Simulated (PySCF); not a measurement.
**Changing the system itself: AsO⁺**

One physical setting of the base script is moved in each run, with the edits that it forces.

Computed with PySCF 2.14.0. Level: method and basis as typed in the scripts.

3 further runs of the same task are left out: 3 that didn't finish.

### Step 1. Starting geometry

AsO⁺: 2 atoms, charge 1, spin multiplicity 1.

Bond lengths: As1–O2 1.875 Å.

### Step 2. The run that the others are compared with

Input file input.py:

```python
from pyscf import gto, scf, mp

mol = gto.M(
    atom='As 0 0 0; O 0 0 1.875',
    basis='jorge-dzp',
    charge=1,
    spin=0,
    verbose=4,
)
mf = scf.UHF(mol)
mf = mf.density_fit(auxbasis='def2-universal-jkfit')
mf.kernel()
mp.MP2(mf, frozen=10).kernel()
mf.dip_moment()
print('orbital energies (hartree):', [e[max(0, n-3):n+3].round(4) for e, n in zip(mf.mo_energy, mol.nelec)])
```

Command:

```sh
> python input.py
```

The log of this run is left out.

It gives: E(SCF) = -2308.534567 Eh, E(MP2) − E(SCF) = -0.64260 Eh.

The bond length is a typed value, not an optimised one. The dipole of an ion depends on the origin.

### Step 3. Bond 1.65 Å

Variant 1 changes bond length: 1.875 Å → 1.65 Å.

Changes to input.py since step 2:

```diff
@@ -3,3 +3,3 @@
 mol = gto.M(
-    atom='As 0 0 0; O 0 0 1.875',
+    atom='As 0 0 0; O 0 0 1.65',
     basis='jorge-dzp',
```

Command:

```sh
> python input.py
```

The program printed:

```text
PySCF version 2.14.0

[INPUT] verbose = 4
[INPUT] num. atoms = 2
[INPUT] num. electrons = 40
[INPUT] charge = 1
[INPUT] spin (= nelec alpha-beta = 2S) = 0
[INPUT] symmetry False subgroup None
[INPUT] Mole.unit = angstrom
[INPUT] Symbol           X                Y                Z      unit          X                Y                Z       unit  Magmom
[INPUT]  1 As     0.000000000000   0.000000000000   0.000000000000 AA    0.000000000000   0.000000000000   0.000000000000 Bohr   0.0
[INPUT]  2 O      0.000000000000   0.000000000000   1.650000000000 AA    0.000000000000   0.000000000000   3.118048105532 Bohr   0.0

nuclear repulsion = 84.6683537472
number of shells = 24
number of NR pGTOs = 112
number of NR cGTOs = 58
basis = jorge-dzp
ecp = {}

******** <class 'pyscf.df.df_jk.DFUHF'> ********
method = DFUHF
initial guess = minao
damping factor = 0
level_shift factor = 0
DIIS = <class 'pyscf.scf.diis.CDIIS'>
diis_start_cycle = 1
diis_space = 8
diis_damp = 0
SCF conv_tol = 1e-09
SCF conv_tol_grad = None
SCF max_cycles = 50
direct_scf = False
number electrons alpha = 20  beta = 20
Set gradient conv threshold to 3.16228e-05
******** <class 'pyscf.df.df.DF'> ********
auxbasis = def2-universal-jkfit
init E= -2305.37184425168
[... the frontier-level lines of each cycle are left out ...]
cycle= 1 E= -2308.4401659318  delta_E= -3.07  |g|= 0.849  |ddm|= 1.38
cycle= 2 E= -2308.14695453512  delta_E= 0.293  |g|= 1.09  |ddm|= 1.28
cycle= 3 E= -2308.59768379  delta_E= -0.451  |g|= 0.221  |ddm|= 0.844
cycle= 4 E= -2308.61884716201  delta_E= -0.0212  |g|= 0.0343  |ddm|= 0.163
cycle= 5 E= -2308.61912000076  delta_E= -0.000273  |g|= 0.00619  |ddm|= 0.025
cycle= 6 E= -2308.61913926627  delta_E= -1.93e-05  |g|= 0.00123  |ddm|= 0.00884
cycle= 7 E= -2308.61914102037  delta_E= -1.75e-06  |g|= 0.000552  |ddm|= 0.00243
cycle= 8 E= -2308.61914155477  delta_E= -5.34e-07  |g|= 0.000347  |ddm|= 0.00112
cycle= 9 E= -2308.61914200939  delta_E= -4.55e-07  |g|= 0.00033  |ddm|= 0.000943
cycle= 10 E= -2308.61914207735  delta_E= -6.8e-08  |g|= 0.000336  |ddm|= 0.000127
cycle= 11 E= -2308.61914111225  delta_E= 9.65e-07  |g|= 0.000179  |ddm|= 0.00245
cycle= 12 E= -2308.61914085761  delta_E= 2.55e-07  |g|= 5.93e-05  |ddm|= 0.00194
cycle= 13 E= -2308.6191408594  delta_E= -1.79e-09  |g|= 3.01e-05  |ddm|= 0.000249
cycle= 14 E= -2308.61914086163  delta_E= -2.24e-09  |g|= 5.54e-06  |ddm|= 0.000183
cycle= 15 E= -2308.61914086169  delta_E= -5.64e-11  |g|= 1.16e-06  |ddm|= 2.25e-05
Extra cycle  E= -2308.61914086169  delta_E= -1.82e-12  |g|= 5.93e-07  |ddm|= 2.52e-06
converged SCF energy = -2308.61914086169  <S^2> = 2.3234747e-12  2S+1 = 1

******** <class 'pyscf.mp.dfump2.DFUMP2'> ********
nocc = (np.int64(10), np.int64(10)), nmo = (48, 48)
frozen orbitals 10
E(DFUMP2) = -2309.21272586578  E_corr = -0.593585004087983
E(SCS-DFUMP2) = -2309.16049466444  E_corr = -0.541353802746332
E_corr(same-spin) = -0.197247925568362
E_corr(oppo-spin) = -0.396337078519621

WARN: System has nonzero charge 1; the dipole moment is origin-dependent.
Location of origin: [0. 0. 0.]

Dipole moment(X, Y, Z, Debye):  0.00000, -0.00000, -2.67918
orbital energies (hartree): [array([-0.805 , -0.7756, -0.7756, -0.2971, -0.2971, -0.0989]), array([-0.805 , -0.7756, -0.7756, -0.2971, -0.2971, -0.0989])]
```

Wall time 1.8 s (1 thread, shared host).

Result: E(SCF) = -2308.619141 Eh (-2.3014 eV from the base), 15 cycles, E(MP2) − E(SCF) = -0.59359 Eh.

### Step 4. Charge +3

Variant 2 changes charge: 1 → 3.

Changes to input.py since step 2:

```diff
@@ -5,3 +5,3 @@
     basis='jorge-dzp',
-    charge=1,
+    charge=3,
     spin=0,
```

Command:

```sh
> python input.py
```

The program printed:

```text
PySCF version 2.14.0

[INPUT] verbose = 4
[INPUT] num. atoms = 2
[INPUT] num. electrons = 38
[INPUT] charge = 3
[INPUT] spin (= nelec alpha-beta = 2S) = 0
[INPUT] symmetry False subgroup None
[INPUT] Mole.unit = angstrom
[INPUT] Symbol           X                Y                Z      unit          X                Y                Z       unit  Magmom
[INPUT]  1 As     0.000000000000   0.000000000000   0.000000000000 AA    0.000000000000   0.000000000000   0.000000000000 Bohr   0.0
[INPUT]  2 O      0.000000000000   0.000000000000   1.875000000000 AA    0.000000000000   0.000000000000   3.543236483559 Bohr   0.0

nuclear repulsion = 74.508151297536
number of shells = 24
number of NR pGTOs = 112
number of NR cGTOs = 58
basis = jorge-dzp
ecp = {}

******** <class 'pyscf.df.df_jk.DFUHF'> ********
method = DFUHF
initial guess = minao
damping factor = 0
level_shift factor = 0
DIIS = <class 'pyscf.scf.diis.CDIIS'>
diis_start_cycle = 1
diis_space = 8
diis_damp = 0
SCF conv_tol = 1e-09
SCF conv_tol_grad = None
SCF max_cycles = 50
direct_scf = False
number electrons alpha = 19  beta = 19
Set gradient conv threshold to 3.16228e-05
******** <class 'pyscf.df.df.DF'> ********
auxbasis = def2-universal-jkfit
init E= -2305.06674832729
[... the frontier-level lines of each cycle are left out ...]
cycle= 1 E= -2306.50268627361  delta_E= -1.44  |g|= 0.869  |ddm|=  1.5
cycle= 2 E= -2306.63837395441  delta_E= -0.136  |g|= 0.585  |ddm|= 1.41
cycle= 3 E= -2306.74290079174  delta_E= -0.105  |g|= 0.18  |ddm|= 0.481
cycle= 4 E= -2306.76293075051  delta_E= -0.02  |g|= 0.0504  |ddm|= 0.24
cycle= 5 E= -2306.76686959028  delta_E= -0.00394  |g|= 0.0226  |ddm|= 0.11
cycle= 6 E= -2306.7676569883  delta_E= -0.000787  |g|= 0.00597  |ddm|= 0.0596
cycle= 7 E= -2306.7677167529  delta_E= -5.98e-05  |g|= 0.00125  |ddm|= 0.0176
cycle= 8 E= -2306.76771803476  delta_E= -1.28e-06  |g|= 0.000316  |ddm|= 0.00209
cycle= 9 E= -2306.76771816148  delta_E= -1.27e-07  |g|= 0.000186  |ddm|= 0.000587
cycle= 10 E= -2306.76771825507  delta_E= -9.36e-08  |g|= 0.000144  |ddm|= 0.000509
cycle= 11 E= -2306.76771840051  delta_E= -1.45e-07  |g|= 5.18e-05  |ddm|= 0.00146
cycle= 12 E= -2306.76771840812  delta_E= -7.61e-09  |g|= 1.74e-05  |ddm|= 0.00036
cycle= 13 E= -2306.76771840853  delta_E= -4.18e-10  |g|= 9.77e-06  |ddm|= 3.09e-05
Extra cycle  E= -2306.76771840867  delta_E= -1.35e-10  |g|= 6.72e-06  |ddm|= 1.57e-05
converged SCF energy = -2306.76771840867  <S^2> = 9.8200559e-10  2S+1 = 1

******** <class 'pyscf.mp.dfump2.DFUMP2'> ********
nocc = (np.int64(9), np.int64(9)), nmo = (48, 48)
frozen orbitals 10
E(DFUMP2) = -2307.21129603831  E_corr = -0.443577629643418
E(SCS-DFUMP2) = -2307.1797426422  E_corr = -0.412024233529701
E_corr(same-spin) = -0.138771833125847
E_corr(oppo-spin) = -0.304805796517571

WARN: System has nonzero charge 3; the dipole moment is origin-dependent.
Location of origin: [0. 0. 0.]

Dipole moment(X, Y, Z, Debye): -0.00000, -0.00000,  2.63236
orbital energies (hartree): [array([-1.6838, -1.4449, -1.4449, -1.0329, -0.9472, -0.9472]), array([-1.6838, -1.4449, -1.4449, -1.0329, -0.9472, -0.9472])]
```

Wall time 1.8 s (1 thread, shared host).

This run: E(SCF) = -2306.767718 Eh (+48.0784 eV from the base), 13 cycles, E(MP2) − E(SCF) = -0.44358 Eh.

### Step 5. PCM, ε = 4.71

Variant 3 changes solvent: none (gas phase) → PCM, ε = 4.71; step after the SCF: mp2 → analyze.

Input file input.py:

```python
from pyscf import gto, scf, solvent

mol = gto.M(
    atom='As 0 0 0; O 0 0 1.875',
    basis='jorge-dzp',
    charge=1,
    spin=0,
    verbose=4,
)
mf = scf.UHF(mol)
mf = mf.density_fit(auxbasis='def2-universal-jkfit')
mf = solvent.PCM(mf)
mf.with_solvent.eps = 4.71
mf.kernel()
mf.analyze()
print('orbital energies (hartree):', [e[max(0, n-3):n+3].round(4) for e, n in zip(mf.mo_energy, mol.nelec)])
```

Command:

```sh
> python input.py
```

The program printed:

```text
PySCF version 2.14.0

[INPUT] verbose = 4
[INPUT] num. atoms = 2
[INPUT] num. electrons = 40
[INPUT] charge = 1
[INPUT] spin (= nelec alpha-beta = 2S) = 0
[INPUT] symmetry False subgroup None
[INPUT] Mole.unit = angstrom
[INPUT] Symbol           X                Y                Z      unit          X                Y                Z       unit  Magmom
[INPUT]  1 As     0.000000000000   0.000000000000   0.000000000000 AA    0.000000000000   0.000000000000   0.000000000000 Bohr   0.0
[INPUT]  2 O      0.000000000000   0.000000000000   1.875000000000 AA    0.000000000000   0.000000000000   3.543236483559 Bohr   0.0

nuclear repulsion = 74.508151297536
number of shells = 24
number of NR pGTOs = 112
number of NR cGTOs = 58
basis = jorge-dzp
ecp = {}

******** <class 'pyscf.solvent._attach_solvent.PCMDFUHF'> ********
method = PCMDFUHF
initial guess = minao
damping factor = 0
level_shift factor = 0
DIIS = <class 'pyscf.scf.diis.CDIIS'>
diis_start_cycle = 1
diis_space = 8
diis_damp = 0
SCF conv_tol = 1e-09
SCF conv_tol_grad = None
SCF max_cycles = 50
direct_scf = False
number electrons alpha = 20  beta = 20
******** <class 'pyscf.solvent.pcm.PCM'> (In testing) ********

WARN: PCM is an experimental feature. It is still in testing.
Features and APIs may be changed in the future.

lebedev_order = 29 (302 grids per sphere)
eps = 4.71
frozen = False
Set gradient conv threshold to 3.16228e-05
******** <class 'pyscf.df.df.DF'> ********
auxbasis = def2-universal-jkfit
PCM E_diel = -0.000319384203630829
Solvent Energy = -0.000319384203630829
init E= -2305.06706771149
[... the frontier-level lines of each cycle are left out ...]
PCM E_diel = -0.194793148195872
Solvent Energy = -0.194793148195872
cycle= 1 E= -2308.44502066637  delta_E= -3.38  |g|= 0.878  |ddm|= 1.29
PCM E_diel = -0.101412135997461
Solvent Energy = -0.101412135997461
cycle= 2 E= -2307.97343379004  delta_E= 0.472  |g|= 1.24  |ddm|= 1.45
PCM E_diel = -0.142749820224158
Solvent Energy = -0.142749820224158
cycle= 3 E= -2308.62381306563  delta_E= -0.65  |g|= 0.242  |ddm|= 0.986
PCM E_diel = -0.123335345180927
Solvent Energy = -0.123335345180927
cycle= 4 E= -2308.65026753835  delta_E= -0.0265  |g|= 0.0365  |ddm|= 0.182
PCM E_diel = -0.124181534953664
Solvent Energy = -0.124181534953664
cycle= 5 E= -2308.65082453697  delta_E= -0.000557  |g|= 0.0136  |ddm|= 0.0408
PCM E_diel = -0.123994778072236
Solvent Energy = -0.123994778072236
cycle= 6 E= -2308.65113429692  delta_E= -0.00031  |g|= 0.00709  |ddm|= 0.0275
PCM E_diel = -0.12430601159098
Solvent Energy = -0.12430601159098
cycle= 7 E= -2308.65132935927  delta_E= -0.000195  |g|= 0.00478  |ddm|= 0.0267
PCM E_diel = -0.124345860280781
Solvent Energy = -0.124345860280781
cycle= 8 E= -2308.65142502015  delta_E= -9.57e-05  |g|= 0.000709  |ddm|= 0.0319
PCM E_diel = -0.124357879061233
Solvent Energy = -0.124357879061233
cycle= 9 E= -2308.65142598525  delta_E= -9.65e-07  |g|= 0.000231  |ddm|= 0.00284
PCM E_diel = -0.124365053049452
Solvent Energy = -0.124365053049452
cycle= 10 E= -2308.65142608795  delta_E= -1.03e-07  |g|= 0.000183  |ddm|= 0.000457
PCM E_diel = -0.124365967670267
Solvent Energy = -0.124365967670267
cycle= 11 E= -2308.65142616493  delta_E= -7.7e-08  |g|= 0.000191  |ddm|= 0.000285
PCM E_diel = -0.124366373070462
Solvent Energy = -0.124366373070462
cycle= 12 E= -2308.65142590996  delta_E= 2.55e-07  |g|= 0.000155  |ddm|= 0.00106
PCM E_diel = -0.124366962487185
Solvent Energy = -0.124366962487185
cycle= 13 E= -2308.65142587113  delta_E= 3.88e-08  |g|= 0.000131  |ddm|= 0.000524
PCM E_diel = -0.12436711887509
Solvent Energy = -0.12436711887509
cycle= 14 E= -2308.65142599992  delta_E= -1.29e-07  |g|= 5.77e-05  |ddm|= 0.00151
PCM E_diel = -0.124366528135052
Solvent Energy = -0.124366528135052
cycle= 15 E= -2308.65142602794  delta_E= -2.8e-08  |g|= 9.64e-06  |ddm|= 0.00094
PCM E_diel = -0.124366310057928
Solvent Energy = -0.124366310057928
cycle= 16 E= -2308.65142602812  delta_E= -1.71e-10  |g|= 3.74e-06  |ddm|= 4.31e-05
PCM E_diel = -0.124366666598644
Solvent Energy = -0.124366666598644
Extra cycle  E= -2308.65142602812  delta_E= -7.28e-12  |g|= 3.51e-06  |ddm|= 6.46e-06
converged SCF energy = -2308.65142602812  <S^2> = 3.5761616e-11  2S+1 = 1
**** SCF Summaries ****
Total Energy =                       -2308.651426028122842
Nuclear Repulsion Energy =              74.508151297536003
One-electron Energy =                -3350.678157882830419
Two-electron Energy =                  967.642947223770193
Two-electron Coulomb Energy =         1056.871173435851460
DFT Exchange-Correlation Energy =      -89.228226212081267
**** MO energy ****
                             alpha | beta                alpha | beta
MO #1   energy= -432.858271304179  | -432.858271309102  occ= 1 | 1
MO #2   energy= -56.5788881323942  | -56.5788881549808  occ= 1 | 1
MO #3   energy= -50.4271123068567  | -50.4271122900408  occ= 1 | 1
MO #4   energy= -50.4271123068567  | -50.4271122900407  occ= 1 | 1
MO #5   energy= -50.4255285815187  | -50.4255285846074  occ= 1 | 1
MO #6   energy= -20.706315680567   | -20.7063160232412  occ= 1 | 1
MO #7   energy= -8.30541809858693  | -8.30541813598984  occ= 1 | 1
MO #8   energy= -6.15616761172506  | -6.15616760972588  occ= 1 | 1
MO #9   energy= -6.15616761172459  | -6.15616760972542  occ= 1 | 1
MO #10  energy= -6.14830480479619  | -6.14830474098371  occ= 1 | 1
MO #11  energy= -2.38835034898357  | -2.38835034669125  occ= 1 | 1
MO #12  energy= -2.38835034595568  | -2.38835034366318  occ= 1 | 1
MO #13  energy= -2.37891745434982  | -2.37891743764273  occ= 1 | 1
MO #14  energy= -2.37891745434935  | -2.37891743764233  occ= 1 | 1
MO #15  energy= -2.37698656672953  | -2.37698657466049  occ= 1 | 1
MO #16  energy= -1.3410591047604   | -1.34106023051987  occ= 1 | 1
MO #17  energy= -0.870286376786101 | -0.870286237171811 occ= 1 | 1
MO #18  energy= -0.582542094294187 | -0.582540956150885 occ= 1 | 1
MO #19  energy= -0.557229647677592 | -0.557231054908639 occ= 1 | 1
MO #20  energy= -0.557229647676657 | -0.557231054906934 occ= 1 | 1
MO #21  energy= -0.143339331210268 | -0.143339515278102 occ= 0 | 0
MO #22  energy= -0.14333933120979  | -0.14333951527774  occ= 0 | 0
MO #23  energy= 0.0278333898399734 | 0.027833114241953  occ= 0 | 0
MO #24  energy= 0.38355948101963   | 0.383559555140794  occ= 0 | 0
MO #25  energy= 0.580350661433231  | 0.58035081081053   occ= 0 | 0
MO #26  energy= 0.598911033400261  | 0.598911040940601  occ= 0 | 0
MO #27  energy= 0.598911033400459  | 0.598911040941029  occ= 0 | 0
MO #28  energy= 0.827003144422652  | 0.82700247211508   occ= 0 | 0
MO #29  energy= 0.827003144423214  | 0.827002472115956  occ= 0 | 0
MO #30  energy= 0.910033390422741  | 0.91003358906367   occ= 0 | 0
MO #31  energy= 1.5189940049317    | 1.51899362516195   occ= 0 | 0
MO #32  energy= 2.09185830624852   | 2.0918583182757    occ= 0 | 0
MO #33  energy= 2.09185833813253   | 2.09185835015987   occ= 0 | 0
MO #34  energy= 2.12523986036381   | 2.1252399751086    occ= 0 | 0
MO #35  energy= 2.12523986036451   | 2.12523997510923   occ= 0 | 0
MO #36  energy= 2.29644616231268   | 2.29644625037615   occ= 0 | 0
MO #37  energy= 3.01111455866305   | 3.0111142971429    occ= 0 | 0
MO #38  energy= 3.01111455866326   | 3.01111429714341   occ= 0 | 0
MO #39  energy= 3.02157675863733   | 3.02157598004404   occ= 0 | 0
MO #40  energy= 3.02157766215103   | 3.02157688355766   occ= 0 | 0
MO #41  energy= 3.21806113746235   | 3.21806095622585   occ= 0 | 0
MO #42  energy= 10.8497490708204   | 10.8497490693635   occ= 0 | 0
MO #43  energy= 10.8497490708206   | 10.8497490693644   occ= 0 | 0
MO #44  energy= 10.8584633808353   | 10.8584633855116   occ= 0 | 0
MO #45  energy= 10.8584633824773   | 10.858463387153    occ= 0 | 0
MO #46  energy= 10.863905350177    | 10.8639053538768   occ= 0 | 0
MO #47  energy= 10.8639053501772   | 10.8639053538779   occ= 0 | 0
MO #48  energy= 10.8664208474474   | 10.8664208499928   occ= 0 | 0
MO #49  energy= 21.5051434252315   | 21.5051434359565   occ= 0 | 0
MO #50  energy= 21.5051434252318   | 21.5051434359566   occ= 0 | 0
MO #51  energy= 21.5929453955837   | 21.5929454627297   occ= 0 | 0
MO #52  energy= 32.9308042917859   | 32.9308042377886   occ= 0 | 0
MO #53  energy= 34.5559133248192   | 34.5559130488746   occ= 0 | 0
MO #54  energy= 135.791716908063   | 135.791716914542   occ= 0 | 0
MO #55  energy= 135.791716908063   | 135.791716914542   occ= 0 | 0
MO #56  energy= 135.857509481269   | 135.857509497189   occ= 0 | 0
MO #57  energy= 427.936019426805   | 427.936019411856   occ= 0 | 0
MO #58  energy= 2934.76922842031   | 2934.76922840683   occ= 0 | 0

To work with the spin densities directly, `use mulliken_meta_spin()` only printing them here.

 ** Mulliken spin pop alpha/beta on meta-lowdin orthogonal AOs **
 ** Mulliken Spin Density (per AO)  **
spin_pop of  0 As 1s       -0.00000
spin_pop of  0 As 2s       -0.00000
spin_pop of  0 As 3s       -0.00000
spin_pop of  0 As 4s       -0.00000
spin_pop of  0 As 5s       -0.00000
spin_pop of  0 As 6s       -0.00000
spin_pop of  0 As 7s       -0.00000
spin_pop of  0 As 8s        0.00000
spin_pop of  0 As 2px       0.00000
spin_pop of  0 As 2py       0.00000
spin_pop of  0 As 2pz       0.00000
spin_pop of  0 As 3px       0.00000
spin_pop of  0 As 3py       0.00000
spin_pop of  0 As 3pz       0.00000
spin_pop of  0 As 4px       0.00000
spin_pop of  0 As 4py       0.00000
spin_pop of  0 As 4pz       0.00000
spin_pop of  0 As 5px      -0.00000
spin_pop of  0 As 5py      -0.00000
spin_pop of  0 As 5pz      -0.00000
spin_pop of  0 As 6px      -0.00000
spin_pop of  0 As 6py      -0.00000
spin_pop of  0 As 6pz      -0.00000
spin_pop of  0 As 7px      -0.00000
spin_pop of  0 As 7py      -0.00000
spin_pop of  0 As 7pz       0.00000
spin_pop of  0 As 3dxy     -0.00000
spin_pop of  0 As 3dyz     -0.00000
spin_pop of  0 As 3dz^2    -0.00000
spin_pop of  0 As 3dxz     -0.00000
spin_pop of  0 As 3dx2-y2   -0.00000
spin_pop of  0 As 4dxy      0.00000
spin_pop of  0 As 4dyz     -0.00000
spin_pop of  0 As 4dz^2    -0.00000
spin_pop of  0 As 4dxz     -0.00000
spin_pop of  0 As 4dx2-y2    0.00000
spin_pop of  0 As 4f-3      0.00000
spin_pop of  0 As 4f-2     -0.00000
spin_pop of  0 As 4f-1     -0.00000
spin_pop of  0 As 4f+0     -0.00000
spin_pop of  0 As 4f+1     -0.00000
spin_pop of  0 As 4f+2     -0.00000
spin_pop of  0 As 4f+3     -0.00000
spin_pop of  1 O 1s        0.00000
spin_pop of  1 O 2s       -0.00000
spin_pop of  1 O 3s       -0.00000
spin_pop of  1 O 4s       -0.00000
spin_pop of  1 O 2px      -0.00000
spin_pop of  1 O 2py      -0.00000
spin_pop of  1 O 2pz       0.00000
spin_pop of  1 O 3px       0.00000
spin_pop of  1 O 3py       0.00000
spin_pop of  1 O 3pz      -0.00000
spin_pop of  1 O 3dxy      0.00000
spin_pop of  1 O 3dyz     -0.00000
spin_pop of  1 O 3dz^2    -0.00000
spin_pop of  1 O 3dxz     -0.00000
spin_pop of  1 O 3dx2-y2    0.00000
 ** Mulliken Spin Density (per atom)  **
spin density of  0 As =      0.00001
spin density of  1 O =     -0.00001
 ** Mulliken pop alpha/beta on meta-lowdin orthogonal AOs **
 ** Mulliken pop       alpha | beta **
pop of  0 As 1s        0.99936 | 0.99936
pop of  0 As 2s        0.99941 | 0.99941
pop of  0 As 3s        0.99921 | 0.99921
pop of  0 As 4s        0.94093 | 0.94093
pop of  0 As 5s        0.00308 | 0.00308
pop of  0 As 6s        0.00131 | 0.00131
pop of  0 As 7s        0.00075 | 0.00075
pop of  0 As 8s        0.00131 | 0.00131
pop of  0 As 2px       0.99990 | 0.99990
pop of  0 As 2py       0.99990 | 0.99990
pop of  0 As 2pz       0.99990 | 0.99990
pop of  0 As 3px       0.99985 | 0.99985
pop of  0 As 3py       0.99985 | 0.99985
pop of  0 As 3pz       0.99989 | 0.99989
pop of  0 As 4px       0.16886 | 0.16886
pop of  0 As 4py       0.16886 | 0.16886
pop of  0 As 4pz       0.40910 | 0.40910
pop of  0 As 5px       0.00043 | 0.00043
pop of  0 As 5py       0.00043 | 0.00043
pop of  0 As 5pz       0.00640 | 0.00640
pop of  0 As 6px       0.00038 | 0.00038
pop of  0 As 6py       0.00038 | 0.00038
pop of  0 As 6pz       0.00623 | 0.00623
pop of  0 As 7px       0.00010 | 0.00010
pop of  0 As 7py       0.00010 | 0.00010
pop of  0 As 7pz       0.00019 | 0.00019
pop of  0 As 3dxy      0.99997 | 0.99997
pop of  0 As 3dyz      0.99993 | 0.99993
pop of  0 As 3dz^2     0.99977 | 0.99977
pop of  0 As 3dxz      0.99993 | 0.99993
pop of  0 As 3dx2-y2    0.99997 | 0.99997
pop of  0 As 4dxy      0.00003 | 0.00003
pop of  0 As 4dyz      0.00041 | 0.00041
pop of  0 As 4dz^2     0.00114 | 0.00114
pop of  0 As 4dxz      0.00041 | 0.00041
pop of  0 As 4dx2-y2    0.00003 | 0.00003
pop of  0 As 4f-3      0.00000 | 0.00000
pop of  0 As 4f-2      0.00000 | 0.00000
pop of  0 As 4f-1      0.00000 | 0.00000
pop of  0 As 4f+0      0.00000 | 0.00000
pop of  0 As 4f+1      0.00000 | 0.00000
pop of  0 As 4f+2      0.00000 | 0.00000
pop of  0 As 4f+3      0.00000 | 0.00000
pop of  1 O 1s        1.00000 | 1.00000
pop of  1 O 2s        0.94787 | 0.94787
pop of  1 O 3s        0.00022 | 0.00022
pop of  1 O 4s        0.00004 | 0.00004
pop of  1 O 2px       0.82767 | 0.82767
pop of  1 O 2py       0.82767 | 0.82767
pop of  1 O 2pz       0.68142 | 0.68142
pop of  1 O 3px       0.00204 | 0.00204
pop of  1 O 3py       0.00204 | 0.00204
pop of  1 O 3pz       0.00130 | 0.00130
pop of  1 O 3dxy      0.00000 | 0.00000
pop of  1 O 3dyz      0.00042 | 0.00042
pop of  1 O 3dz^2     0.00117 | 0.00117
pop of  1 O 3dxz      0.00042 | 0.00042
pop of  1 O 3dx2-y2    0.00000 | 0.00000
In total            20.00000 | 20.00000
 ** Mulliken atomic charges   ( Nelec_alpha | Nelec_beta ) **
charge of  0As =      1.58455  (    15.70773     15.70772 )
charge of  1O =     -0.58455  (     4.29227      4.29228 )

WARN: System has nonzero charge 1; the dipole moment is origin-dependent.
Location of origin: [0. 0. 0.]

Dipole moment(X, Y, Z, Debye): -0.00000,  0.00000, -4.87312
orbital energies (hartree): [array([-0.5825, -0.5572, -0.5572, -0.1433, -0.1433,  0.0278]), array([-0.5825, -0.5572, -0.5572, -0.1433, -0.1433,  0.0278])]
```

Run time: 5.3 s. Hardware: 1 thread, shared host.

Outcome: E(SCF) = -2308.651426 Eh (-3.1799 eV from the base).

(Continued in part 2 of 2.)
